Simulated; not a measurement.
# An O–O split interstitial in perovskite LaGaO3, 41 atoms, charge 0

How does the host give way around this defect, and what happens to the levels at the gap? The levels of theory are PBEsol and HSE06.

Program: an electronic-structure code, PAW, plane waves. These are calculated values, not measurements.

**1. The starting cell**

41 atoms (8 La, 8 Ga, 25 O); a = 7.729 Å, b = 7.729 Å, c = 7.729 Å, α = 90.00°, β = 90.00°, γ = 90.00°. All atoms were shaken off their sites by about 0.02 Å along each axis. Defect site 1: (0.250, 0.250, 0.500).

Steps to follow: (2) PBEsol relaxation at the single k point (¼, ¼, ¼), on 7 threads of Arm Neoverse-V2; (3) HSE06 single point at the single k point (¼, ¼, ¼), on 7 threads of Arm Neoverse-V2.

**2. PBEsol relaxation in the fixed cell**

Input file in.yaml:

```yaml
crystal:
  lattice:
    - [7.729308, 0.000000, 0.000000]
    - [0.000000, 7.729308, 0.000000]
    - [0.000000, 0.000000, 7.729308]
  atoms:
    - { symbol: La, position: [0.996089, 0.003455, 0.000898] }
    - { symbol: La, position: [0.002433, 0.998172, 0.500228] }
    - { symbol: La, position: [0.003784, 0.499742, 0.997131] }
    - { symbol: La, position: [0.001192, 0.499386, 0.497308] }
    - { symbol: La, position: [0.501508, 0.995986, 0.998484] }
    - { symbol: La, position: [0.498349, 0.998653, 0.503592] }
    - { symbol: La, position: [0.504956, 0.500216, 0.999676] }
    - { symbol: La, position: [0.495644, 0.502001, 0.500778] }
    - { symbol: Ga, position: [0.249662, 0.251171, 0.248018] }
    - { symbol: Ga, position: [0.249398, 0.249567, 0.754514] }
    - { symbol: Ga, position: [0.252923, 0.751308, 0.253083] }
    - { symbol: Ga, position: [0.248600, 0.750669, 0.747053] }
    - { symbol: Ga, position: [0.751572, 0.251937, 0.248846] }
    - { symbol: Ga, position: [0.750162, 0.250576, 0.747763] }
    - { symbol: Ga, position: [0.749320, 0.752636, 0.250099] }
    - { symbol: Ga, position: [0.748577, 0.755339, 0.745891] }
    - { symbol: O, position: [0.252040, 0.249040, 0.001905] }
    - { symbol: O, position: [0.185203, 0.183539, 0.501877] }
    - { symbol: O, position: [0.250471, 0.747045, 0.000967] }
    - { symbol: O, position: [0.253646, 0.750294, 0.503701] }
    - { symbol: O, position: [0.749979, 0.242733, 0.998662] }
    - { symbol: O, position: [0.751179, 0.248376, 0.496261] }
    - { symbol: O, position: [0.749274, 0.748983, 0.998236] }
    - { symbol: O, position: [0.744823, 0.747813, 0.499618] }
    - { symbol: O, position: [0.995067, 0.252522, 0.253950] }
    - { symbol: O, position: [0.001540, 0.251253, 0.752474] }
    - { symbol: O, position: [0.998130, 0.756016, 0.252913] }
    - { symbol: O, position: [0.004809, 0.747640, 0.751605] }
    - { symbol: O, position: [0.503246, 0.247352, 0.250949] }
    - { symbol: O, position: [0.500986, 0.244520, 0.750522] }
    - { symbol: O, position: [0.499705, 0.754572, 0.250164] }
    - { symbol: O, position: [0.499116, 0.746251, 0.751342] }
    - { symbol: O, position: [0.252164, 0.998489, 0.246482] }
    - { symbol: O, position: [0.249432, 0.996075, 0.746492] }
    - { symbol: O, position: [0.252133, 0.499375, 0.250335] }
    - { symbol: O, position: [0.248703, 0.502925, 0.748504] }
    - { symbol: O, position: [0.756375, 0.001502, 0.246990] }
    - { symbol: O, position: [0.749477, 0.997988, 0.748999] }
    - { symbol: O, position: [0.750410, 0.495943, 0.251235] }
    - { symbol: O, position: [0.751223, 0.503555, 0.747776] }
    - { symbol: O, position: [0.316397, 0.317343, 0.504480] }
  symmetry: { detect: false }
kpoints:
  mp_grid: { grid: [1, 1, 1], shift: [0.25, 0.25, 0.25] }
hamiltonian:
  xc: pbesol
scf:
  occupations: { method: fermi_dirac, width: 0.01 }
relax:
  f_tol: 0.03
  max_steps: 80
  escape_saddle: false
  adjacent_minimum: "off"
output:
  forces: true
  eigenvalues: true
  populations: true
```

Run with:

```sh
$ dft run in.yaml --threads 7 --pin off --max-ram 13300MiB --runs-dir r --events-out ev --progress --plain
```

After this run come: HSE06 on the final geometry.

Q: Predict the outcome of this session. Wanted: for each run, top filled to lowest empty.

As calculated:

```
             level                     time  top filled to lowest empty (eV)
PBEsol, relaxation     50 s (7 CPU threads)                             4.46
             HSE06  1.9 min (7 CPU threads)                             6.57
```

| quantity | value |
| --- | --- |
| relaxation | 11 recorded steps, 4.81 eV gained |
| largest shift | 0.75 Å (O41) |

**Reading.** The relaxation lowers the energy by 4.81 eV; the largest shift is 0.75 Å (O41). At the same k points, PBEsol gives a spacing 2.11 eV smaller than the 6.57 eV of HSE06. In a defect cell this spacing can involve defect levels, so it need not be the gap.
